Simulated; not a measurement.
# Na3Ga: the cost of one run

Method: DFT PBE, scalar-relativistic, plane waves, PAW.

## Step 1: The starting structure

Symmetry: Pm-3m, No. 221, cubic system. The conventional cell has a = 4.832 Å, b = 4.832 Å, c = 4.832 Å, α = 90.00°, β = 90.00°, γ = 90.00°. Around Na (site symmetry 4/mmm) lie 8 Na at 3.42 Å and 4 Ga at 3.42 Å. Ga (site symmetry m-3m) is surrounded by 12 Na at 3.42 Å.

Coordinates:

```
Na Ga
1.0
     4.83193    0.00000    0.00000
     0.00000    4.83193    0.00000
     0.00000    0.00000    4.83193
Na Ga
3 1
Direct
  0.50000 0.00000 0.50000
  0.00000 0.50000 0.50000
  0.50000 0.50000 0.00000
  0.00000 0.00000 0.00000
```

The structure comes from the Materials Project (structure only).

## Step 2: A single atom displaced

What differs from the listed cell: atom 4 (Ga) moved by 0.09 Å.

input.yaml reads:

```yaml
crystal:
  lattice:
    - [4.831935, 0.0, 0.0]
    - [0.0, 4.831935, 0.0]
    - [0.0, 0.0, 4.831935]
  atoms:
    - { symbol: Na, position: [0.5, 0.0, 0.5] }
    - { symbol: Na, position: [0.0, 0.5, 0.5] }
    - { symbol: Na, position: [0.5, 0.5, 0.0] }
    - { symbol: Ga, position: [0.0, 0.0186260784, 0.0] }
basis:
  ecutwfc: 420
kpoints:
  mp_grid: { grid: [8, 8, 8] }
hamiltonian:
  xc: pbe
scf:
  occupations: { method: gaussian, width: 0.1 }
output:
  forces: true
  stress: true
  eigenvalues: true
```

**Question.** How long does this run take on 1 thread of an Arm CPU, shared host, and how much memory does it need?

About 29 s, with a peak of 0.41 GiB.
